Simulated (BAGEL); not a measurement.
# A workflow on singlet CH4ClGeO+

Wanted: the energy (singlet CH4ClGeO+, HF/def2-SVP), then a single-point energy (doublet CH4ClGeO, NEVPT2(3,2)/def2-SVP) of CH4ClGeO. 

The calculation is run with BAGEL 1.2.2.

2 further runs of the same task are left out: 2 set aside as unsound or not needed.

### 1 The system as given

The species is CH4ClGeO+ (8 atoms), meant as a singlet with charge +1. SMILES of the parent species: `[CH3][Ge]([OH])[Cl]`. That shape belongs to the parent species and isn't relaxed for this state. At this shape a bond of the SMILES string is far longer than usual.

Bond lengths: C1–Ge2 1.958 Å, Ge2–O3 1.780 Å, Ge2–Cl4 2.184 Å, C1–H5 1.090 Å, C1–H6 1.092 Å, C1–H7 1.089 Å. Angles: C1–Ge2–O3 104.8°, C1–Ge2–Cl4 109.0°, O3–Ge2–Cl4 106.9°, Ge2–C1–H5 109.2°, Ge2–C1–H6 107.2°, Ge2–C1–H7 109.9°, H5–C1–H6 110.0°, H5–C1–H7 110.2°, H6–C1–H7 110.2°.

### 2 The energy at HF/def2-SVP (density fitting with svp-jkfit) (run 1)

File calc.json:

```json
{ "bagel" : [

{
  "title" : "molecule",
  "basis" : "svp",
  "df_basis" : "svp-jkfit",
  "angstrom" : false,
  "geometry" : [
    { "atom" : "C", "xyz" : [     0.45164076,     4.66435052,     0.11691547 ] },
    { "atom" : "Ge", "xyz" : [    -0.93069390,     1.28438638,     0.71898221 ] },
    { "atom" : "O", "xyz" : [     1.66975822,    -0.51293214,     1.86661288 ] },
    { "atom" : "Cl", "xyz" : [    -2.03731751,    -0.37592700,    -2.89436311 ] },
    { "atom" : "H", "xyz" : [     1.11210004,     5.45293323,     1.90081693 ] },
    { "atom" : "H", "xyz" : [     2.03315256,     4.45175633,    -1.19020809 ] },
    { "atom" : "H", "xyz" : [    -0.99362178,     5.87585394,    -0.70511540 ] },
    { "atom" : "H", "xyz" : [     1.10473389,    -4.63587613,     1.50630069 ] }
  ]
},

{ "title" : "hf", "charge" : 1 },

{ "title" : "print", "file" : "orbitals.molden", "orbitals" : true }

]}
```

Launch:

```console
$ BAGEL_NUM_THREADS=1 BAGEL calc.json > calc.out
```

What it wrote:

```text
* using 1 threads per process

  ===============================================================
  ===============================================================

  *** Geometry ***

  { "atom" : "C", "xyz" : [      0.451641,      4.664351,      0.116915 ] },
  { "atom" : "Ge", "xyz" : [     -0.930694,      1.284386,      0.718982 ] },
  { "atom" : "O", "xyz" : [      1.669758,     -0.512932,      1.866613 ] },
  { "atom" : "Cl", "xyz" : [     -2.037318,     -0.375927,     -2.894363 ] },
  { "atom" : "H", "xyz" : [      1.112100,      5.452933,      1.900817 ] },
  { "atom" : "H", "xyz" : [      2.033153,      4.451756,     -1.190208 ] },
  { "atom" : "H", "xyz" : [     -0.993622,      5.875854,     -0.705115 ] },
  { "atom" : "H", "xyz" : [      1.104734,     -4.635876,      1.506301 ] },

  Number of auxiliary basis functions:      618

  Since a DF basis is specified, we compute 2- and 3-index integrals:
    o Being stored without compression. Storage requirement is 0.047 GB

  Number of basis functions:       98
  Number of electrons      :       67

    * METHOD: MOLECULE                             0.42

  *** RHF ***

  === Nuclear Repulsion ===
   357.9995510556

      * DIIS with orbital gradients will be used.

  === RHF iteration (svp) ===
      0      -2648.56693147          0.01955631           0.18
      1      -2647.99812520          0.03528843           0.18
      2      -2648.91032582          0.00340044           0.18
      3      -2648.92059290          0.00124684           0.18
      4      -2648.92261690          0.00045759           0.18
      5      -2648.92313124          0.00022728           0.18
      6      -2648.92329336          0.00013268           0.18
      7      -2648.92338826          0.00006239           0.18
      8      -2648.92341053          0.00003277           0.18
      9      -2648.92341578          0.00002514           0.18
     10      -2648.92341875          0.00001537           0.18
     11      -2648.92341975          0.00000913           0.18
     12      -2648.92342025          0.00000519           0.18
     13      -2648.92342043          0.00000271           0.18
     14      -2648.92342046          0.00000150           0.18
     15      -2648.92342047          0.00000084           0.18
     16      -2648.92342048          0.00000056           0.18
     17      -2648.92342048          0.00000045           0.18
     18      -2648.92342048          0.00000023           0.18
     19      -2648.92342048          0.00000010           0.18
     20      -2648.92342048          0.00000006           0.18
     21      -2648.92342048          0.00000004           0.18
     22      -2648.92342048          0.00000003           0.18
     23      -2648.92342048          0.00000002           0.18
     24      -2648.92342048          0.00000001           0.18
     25      -2648.92342048          0.00000001           0.18
    * SCF iteration converged.

    * Permanent dipole moment:
           (    0.320683,     0.711497,    -1.115338) a.u.

    * METHOD: HF                                   5.07

    * METHOD: PRINT                                0.02

  ===============================================================
```

It took 5.7 s on 1 thread of Arm Neoverse V2, shared host; peak memory 0.18 GiB.

### 3 Doublet neutral CH4ClGeO: the energy at NEVPT2(3,2)/def2-SVP (density fitting with svp-jkfit) (run 2)

File input.json:

```json
{ "bagel": [

{
  "title": "molecule",
  "basis": "svp",
  "df_basis": "svp-jkfit",
  "angstrom": "false",
  "geometry": [
    { "atom": "C", "xyz": [     0.45164076,     4.66435052,     0.11691547 ] },
    { "atom": "Ge", "xyz": [    -0.93069390,     1.28438638,     0.71898221 ] },
    { "atom": "O", "xyz": [     1.66975822,    -0.51293214,     1.86661288 ] },
    { "atom": "Cl", "xyz": [    -2.03731751,    -0.37592700,    -2.89436311 ] },
    { "atom": "H", "xyz": [     1.11210004,     5.45293323,     1.90081693 ] },
    { "atom": "H", "xyz": [     2.03315256,     4.45175633,    -1.19020809 ] },
    { "atom": "H", "xyz": [    -0.99362178,     5.87585394,    -0.70511540 ] },
    { "atom": "H", "xyz": [     1.10473389,    -4.63587613,     1.50630069 ] }
  ]
},

{
  "title": "hf",
  "charge": 1
},

{
  "title": "casscf",
  "nstate": 1,
  "nact": 2,
  "nclosed": 32,
  "nspin": 1,
  "active": [33, 34],
  "maxiter": 200,
  "natocc": "true"
},

{
  "title": "nevpt2",
  "nstate": 1,
  "nact": 2,
  "nclosed": 32,
  "nspin": 1,
  "active": [33, 34],
  "maxiter": 200,
  "natocc": "true",
  "ncore": 16
},

{
  "title": "print",
  "file": "orbitals.molden",
  "orbitals": "true"
}

]}
```

Launch:

```console
$ BAGEL_NUM_THREADS=1 BAGEL input.json > input.out
```

What it wrote:

```text
* using 1 threads per process

  ===============================================================
  ===============================================================

  *** Geometry ***

  { "atom" : "C", "xyz" : [      0.451641,      4.664351,      0.116915 ] },
  { "atom" : "Ge", "xyz" : [     -0.930694,      1.284386,      0.718982 ] },
  { "atom" : "O", "xyz" : [      1.669758,     -0.512932,      1.866613 ] },
  { "atom" : "Cl", "xyz" : [     -2.037318,     -0.375927,     -2.894363 ] },
  { "atom" : "H", "xyz" : [      1.112100,      5.452933,      1.900817 ] },
  { "atom" : "H", "xyz" : [      2.033153,      4.451756,     -1.190208 ] },
  { "atom" : "H", "xyz" : [     -0.993622,      5.875854,     -0.705115 ] },
  { "atom" : "H", "xyz" : [      1.104734,     -4.635876,      1.506301 ] },

  Number of auxiliary basis functions:      618

  Since a DF basis is specified, we compute 2- and 3-index integrals:
    o Being stored without compression. Storage requirement is 0.047 GB

  Number of basis functions:       98
  Number of electrons      :       67

    * METHOD: MOLECULE                             0.42

  *** RHF ***

  === Nuclear Repulsion ===
   357.9995510556

      * DIIS with orbital gradients will be used.

  === RHF iteration (svp) ===
      0      -2648.56693147          0.01955631           0.19
      1      -2647.99812520          0.03528843           0.18
      2      -2648.91032582          0.00340044           0.18
      3      -2648.92059290          0.00124684           0.18
      4      -2648.92261690          0.00045759           0.18
      5      -2648.92313124          0.00022728           0.18
      6      -2648.92329336          0.00013268           0.18
      7      -2648.92338826          0.00006239           0.18
      8      -2648.92341053          0.00003277           0.18
      9      -2648.92341578          0.00002514           0.18
     10      -2648.92341875          0.00001537           0.18
     11      -2648.92341975          0.00000913           0.18
     12      -2648.92342025          0.00000519           0.18
     13      -2648.92342043          0.00000271           0.18
     14      -2648.92342046          0.00000150           0.18
     15      -2648.92342047          0.00000084           0.18
     16      -2648.92342048          0.00000056           0.18
     17      -2648.92342048          0.00000045           0.18
     18      -2648.92342048          0.00000023           0.18
     19      -2648.92342048          0.00000010           0.19
     20      -2648.92342048          0.00000006           0.18
     21      -2648.92342048          0.00000004           0.18
     22      -2648.92342048          0.00000003           0.18
     23      -2648.92342048          0.00000002           0.18
     24      -2648.92342048          0.00000001           0.18
     25      -2648.92342048          0.00000001           0.18
    * SCF iteration converged.

    * Permanent dipole moment:
           (    0.320683,     0.711497,    -1.115338) a.u.

    * METHOD: HF                                   5.13

  ---------------------------
      CASSCF calculation
  ---------------------------

    ==== Active orbitals : =====
         Orbital 33
         Orbital 34
    ============================

    * nstate   :      1
    * nclosed  :     32
    * nact     :      2
    * nvirt    :     64
  === CASSCF iteration (svp) ===

    * Using the second-order algorithm

      0  0     -2649.21990943     1.33e-02      0.05

      1  0     -2649.22647761     1.43e-02      1.42

      2  0     -2649.27049482     7.61e-02      1.15

      3  0     -2649.27906876     5.92e-03      1.42

      4  0     -2649.27929486     4.30e-03      1.41

      5  0     -2649.27927892     4.91e-03      1.32

  ERROR: EXCEPTION RAISED:  max size reached in AugHess
```

Wall time 18 s (1 thread of Arm Neoverse V2, shared host); peak memory 0.19 GiB.

No converged result was reached.

### 4 Outcome

| quantity | value |
| --- | --- |
| run 1, HF/def2-SVP: total energy | -2648.92342 Eh |
| run 1, HF/def2-SVP: HOMO energy | -16.60 eV |
| run 1, HF/def2-SVP: LUMO energy | -7.60 eV |
| run 1, HF/def2-SVP: HOMO–LUMO gap | 9.00 eV |
| doublet neutral CH4ClGeO | no result (not converged) |

What this shows: 1 of the 2 runs did not end normally.
